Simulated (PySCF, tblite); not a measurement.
**C8H12BF: geometry, infrared bands and NMR shifts**

Wanted: the infrared bands and NMR shifts of C8H12BF (`C=CC/C(BF)=C\C(=C)C`), by calculation.

The runs use tblite 0.8.0 and PySCF 2.14.0, with density-fitted response routines of our own; the level of theory stands in each step. All values are computed, except where a source is named. Atoms are numbered from 0 throughout.

## Step 1: The starting structure

22 atoms, charge 0, multiplicity 1; geometry from: force field or distance geometry start.

Bonds of the start (Å): C0–C1 1.34, C1–C2 1.48, C2–C3 1.52, C3–B4 1.56, B4–F5 1.44, C3–C6 1.35, C6–C7 1.48, C7–C8 1.34, C7–C9 1.51, C0–H10 1.09, C0–H11 1.08, C1–H12 1.08, C2–H13 1.11, C2–H14 1.12, B4–H15 1.18, C6–H16 1.08, C8–H17 1.09, C8–H18 1.09, C9–H19 1.11, C9–H20 1.10, C9–H21 1.11.

## Step 2: Geometry optimisation with GFN2-xTB

What the job is given:

```
{"job": {"kind": "relax", "xc": "GFN2-xTB", "basis": "xTB"}, "charge": 0, "multiplicity": 1}
C      1.407100    -0.121400     2.776300
C      1.363900     0.018900     1.439600
C      0.428600     0.973700     0.793800
C      0.540500     0.929700    -0.724800
B      1.675700     1.773900    -1.393000
F      2.592300     2.548900    -0.601300
C     -0.280600     0.199600    -1.503700
C     -1.353700    -0.681500    -0.998800
C     -2.588600    -0.546700    -1.489600
C     -1.075400    -1.788600    -0.016800
H      0.735300     0.463900     3.409600
H      2.084400    -0.821500     3.239600
H      2.038300    -0.586300     0.856100
H      0.652800     2.005200     1.142400
H     -0.625000     0.775800     1.115900
H      1.803100     1.769700    -2.563200
H     -0.194400     0.286200    -2.575300
H     -3.400100    -1.195700    -1.164100
H     -2.819200     0.229900    -2.212700
H     -1.430500    -1.501500     0.994000
H     -1.581600    -2.719000    -0.329200
H      0.016600    -1.993700     0.025700
```

On the command line:

```console
$ OMP_NUM_THREADS=1 python probes_run.py task.json out
```

The driver reads the jobs from task.json and runs them one after another.

Standard output:

```text
step      E/eV     max force
  0    -793.46990    3.066
  1    -793.69189    1.654
  2    -793.74399    1.813
  3    -793.78116    0.467
  4    -793.79756    0.302
  5    -793.80956    0.282
  6    -793.81413    0.223
  7    -793.81844    0.138
  8    -793.82061    0.113
  9    -793.82190    0.082
 10    -793.82269    0.066
 11    -793.82355    0.063
 12    -793.82440    0.089
 13    -793.82511    0.086
 14    -793.82574    0.052
 15    -793.82639    0.057
 16    -793.82713    0.073
 17    -793.82780    0.060
 18    -793.82825    0.037
 19    -793.82852    0.029
 20    -793.82872    0.037
 21    -793.82891    0.034
 22    -793.82912    0.031
 23    -793.82935    0.039
 24    -793.82960    0.043
 25    -793.82994    0.049
 26    -793.83041    0.049
 27    -793.83103    0.055
 28    -793.83167    0.048
 29    -793.83222    0.052
 30    -793.83271    0.058
 31    -793.83321    0.062
 32    -793.83378    0.062
 33    -793.83443    0.067
 34    -793.83517    0.064
 35    -793.83609    0.065
 36    -793.83727    0.083
 37    -793.83862    0.096
 38    -793.83993    0.084
 39    -793.84112    0.076
 40    -793.84225    0.090
 41    -793.84346    0.107
 42    -793.84451    0.080
 43    -793.84535    0.113
 44    -793.84633    0.069
 45    -793.84728    0.062
 46    -793.84829    0.081
 47    -793.84979    0.090
 48    -793.85106    0.089
 49    -793.85240    0.088
 50    -793.85376    0.085
 51    -793.85539    0.101
 52    -793.85619    0.187
 53    -793.85861    0.137
 54    -793.86043    0.122
 55    -793.86393    0.136
 56    -793.86582    0.117
 57    -793.86909    0.105
 58    -793.87345    0.141
 59    -793.87444    0.134
 60    -793.87599    0.081
 61    -793.87828    0.109
 62    -793.87966    0.078
 63    -793.88105    0.075
 64    -793.88198    0.080
 65    -793.88367    0.070
 66    -793.88510    0.072
 67    -793.88608    0.075
 68    -793.88685    0.066
 69    -793.88769    0.073
 70    -793.88879    0.064
 71    -793.88997    0.093
 72    -793.89105    0.063
 73    -793.89187    0.067
 74    -793.89258    0.053
 75    -793.89325    0.048
 76    -793.89383    0.054
 77    -793.89438    0.062
 78    -793.89494    0.052
 79    -793.89549    0.043
 80    -793.89598    0.046
 81    -793.89638    0.049
 82    -793.89672    0.047
 83    -793.89703    0.043
 84    -793.89732    0.043
 85    -793.89755    0.036
 86    -793.89771    0.025
 87    -793.89787    0.027
 88    -793.89816    0.036
 89    -793.89861    0.049
 90    -793.89920    0.052
 91    -793.89979    0.051
 92    -793.90031    0.048
 93    -793.90072    0.040
 94    -793.90105    0.030
 95    -793.90127    0.028
 96    -793.90140    0.027
 97    -793.90155    0.025
 98    -793.90176    0.035
 99    -793.90201    0.031
100    -793.90223    0.041
101    -793.90239    0.040
102    -793.90256    0.029
103    -793.90279    0.034
104    -793.90313    0.037
105    -793.90348    0.043
106    -793.90379    0.049
107    -793.90408    0.038
108    -793.90433    0.035
109    -793.90453    0.028
110    -793.90469    0.030
111    -793.90485    0.027
112    -793.90501    0.023
113    -793.90518    0.031
114    -793.90536    0.031
115    -793.90556    0.034
116    -793.90577    0.031
117    -793.90592    0.026
118    -793.90603    0.020
119    -793.90612    0.023
120    -793.90622    0.017
121    -793.90629    0.014
122    -793.90632    0.016
123    -793.90634    0.013
124    -793.90638    0.011
125    -793.90641    0.012
126    -793.90646    0.013
127    -793.90652    0.020
128    -793.90662    0.027
129    -793.90677    0.034
130    -793.90695    0.037
131    -793.90713    0.033
132    -793.90726    0.024
133    -793.90738    0.018
134    -793.90748    0.018
135    -793.90757    0.018
136    -793.90767    0.022
137    -793.90779    0.029
138    -793.90795    0.031
139    -793.90814    0.026
140    -793.90833    0.026
141    -793.90851    0.033
142    -793.90869    0.031
143    -793.90886    0.030
144    -793.90898    0.026
145    -793.90906    0.022
146    -793.90913    0.017
147    -793.90919    0.022
148    -793.90925    0.023
149    -793.90930    0.019
150    -793.90935    0.015
151    -793.90941    0.016
152    -793.90950    0.022
153    -793.90963    0.029
154    -793.90978    0.029
155    -793.90993    0.023
156    -793.91007    0.021
157    -793.91019    0.018
158    -793.91029    0.020
159    -793.91038    0.018
160    -793.91045    0.015
161    -793.91049    0.015
162    -793.91052    0.016
163    -793.91057    0.016
164    -793.91063    0.013
165    -793.91069    0.016
166    -793.91075    0.018
167    -793.91082    0.022
168    -793.91090    0.023
169    -793.91098    0.021
170    -793.91105    0.019
171    -793.91111    0.019
172    -793.91116    0.015
173    -793.91122    0.015
174    -793.91127    0.016
175    -793.91131    0.016
176    -793.91136    0.016
177    -793.91141    0.017
178    -793.91146    0.019
179    -793.91151    0.017
180    -793.91155    0.019
181    -793.91161    0.018
182    -793.91170    0.022
183    -793.91176    0.018
184    -793.91182    0.014
185    -793.91185    0.011
186    -793.91188    0.012
187    -793.91192    0.013
188    -793.91197    0.015
189    -793.91203    0.020
190    -793.91209    0.020
191    -793.91216    0.019
192    -793.91222    0.024
193    -793.91230    0.022
194    -793.91241    0.028
195    -793.91255    0.030
196    -793.91273    0.025
197    -793.91294    0.031
198    -793.91320    0.033
199    -793.91347    0.047
200    -793.91371    0.044
201    -793.91386    0.042
202    -793.91398    0.029
203    -793.91407    0.023
204    -793.91416    0.020
205    -793.91422    0.014
206    -793.91427    0.011
207    -793.91430    0.010
208    -793.91433    0.010
209    -793.91436    0.009
```

Run time: 5.6 s. Hardware: 1 thread of Intel Xeon at 2.50GHz, shared host; peak memory 0.18 GiB.

Step by step: (not every step is listed)

```
step  energy from step 0 (eV)  largest force (eV/Å)
   0                   0.0000                3.0656
   1                  -0.2220                1.6537
   2                  -0.2741                1.8129
   3                  -0.3113                0.4670
   4                  -0.3277                0.3020
   5                  -0.3397                0.2822
   6                  -0.3442                0.2231
   7                  -0.3485                0.1384
   8                  -0.3507                0.1127
  27                  -0.3611                0.0547
  46                  -0.3784                0.0811
  65                  -0.4138                0.0699
  84                  -0.4274                0.0435
 103                  -0.4329                0.0335
 122                  -0.4364                0.0158
 141                  -0.4386                0.0332
 160                  -0.4405                0.0153
 179                  -0.4416                0.0175
 198                  -0.4433                0.0335
 204                  -0.4443                0.0200
 205                  -0.4443                0.0138
 206                  -0.4444                0.0114
 207                  -0.4444                0.0102
 208                  -0.4444                0.0101
 209                  -0.4445                0.0087
```

Distances of close pairs at the start and the end, largest changes first:

```
  bond  before (Å)  after (Å)  change (Å)
 B4–F5       1.438      1.323      -0.115
C2–H14       1.119      1.088      -0.032
C9–H21       1.112      1.086      -0.025
 C0–C1       1.345      1.320      -0.025
 C6–C7       1.477      1.453      -0.024
C9–H19       1.109      1.089      -0.020
C9–H20       1.104      1.088      -0.017
C2–H13       1.112      1.095      -0.016
```

The final coordinates are the input of the step that follows.

## Step 3: Vibrational analysis with GFN2-xTB

What the job is given:

```
{"job": {"kind": "ir", "xc": "GFN2-xTB", "basis": "xTB"}, "charge": 0, "multiplicity": 1}
C      1.475105    -0.704092     2.435388
C      1.633604     0.095085     1.397040
C      0.599847     1.058339     0.891760
C      0.514795     1.016459    -0.618524
B      1.526822     1.894144    -1.400561
F      2.377462     2.657772    -0.734191
C     -0.365352     0.274322    -1.329744
C     -1.405032    -0.666983    -0.948331
C     -2.305844    -1.020973    -1.871900
C     -1.461773    -1.271809     0.423204
H      0.560676    -0.723187     3.006448
H      2.256515    -1.366250     2.768623
H      2.566644     0.100290     0.848447
H      0.927766     2.064416     1.174079
H     -0.360629     0.873338     1.367426
H      1.600347     1.941249    -2.572138
H     -0.310033     0.403170    -2.405609
H     -3.096831    -1.718543    -1.654282
H     -2.294623    -0.610681    -2.867584
H     -1.923579    -0.582012     1.128568
H     -2.062041    -2.178792     0.404780
H     -0.464255    -1.515877     0.777974
```

Standard output:

```text
mode    cm-1     km/mol
  1      26.2      0.04
  2      57.7      0.38
  3      70.5      0.14
  4      98.5      0.17
  5     143.7      1.17
  6     185.1      0.81
  7     208.1      0.53
  8     233.3      0.39
  9     269.6      0.67
 10     294.1      1.50
 11     363.6      1.37
 12     415.2      4.99
 13     443.7      2.49
 14     483.0      1.37
 15     535.9      1.10
 16     605.5      6.97
 17     628.3      7.69
 18     685.6      1.17
 19     733.2    110.29
 20     829.5     13.75
 21     874.5      8.08
 22     884.9      1.82
 23     889.5     20.94
 24     892.7     17.59
 25     941.9      0.36
 26     951.5     19.82
 27     976.4      5.61
 28    1025.2      8.82
 29    1032.9      9.29
 30    1037.2      3.99
 31    1051.2     27.63
 32    1101.9     28.69
 33    1148.7      9.17
 34    1177.1     20.91
 35    1261.6     14.30
 36    1274.7    581.38
 37    1298.3      6.19
 38    1313.2     20.26
 39    1353.4     38.91
 40    1397.1      3.41
 41    1416.8      3.34
 42    1422.8      3.02
 43    1462.1      2.41
 44    1485.0      5.28
 45    1500.2      7.78
 46    1607.6     78.66
 47    1645.4      5.93
 48    1713.9     18.64
 49    2603.1    152.88
 50    2940.4     17.47
 51    3004.8     16.87
 52    3027.5     16.86
 53    3029.4     47.85
 54    3037.4     24.56
 55    3051.6      6.33
 56    3057.7     35.93
 57    3094.4     24.47
 58    3103.7     16.23
 59    3119.8     58.33
 60    3129.5     40.22
```

Run time: 3 s. Hardware: 1 thread of Intel Xeon at 2.50GHz, shared host; peak memory 0.18 GiB.

Which atoms move in the most intense modes:

```
cm⁻¹  km/mol                       atoms
 733   110.3  H15 45 %, B4 35 %, C3 11 %
1275   581.4   B4 56 %, F5 13 %, C3 11 %
1353    38.9           H16 62 %, C3 14 %
1608    78.7            C6 49 %, C3 43 %
2603   152.9                    H15 92 %
3029    47.9          H14 58 %, H16 29 %
3120    58.3          H11 64 %, H10 25 %
3130    40.2          H17 50 %, H18 40 %
```

(Part 1 of 2 ends here.)
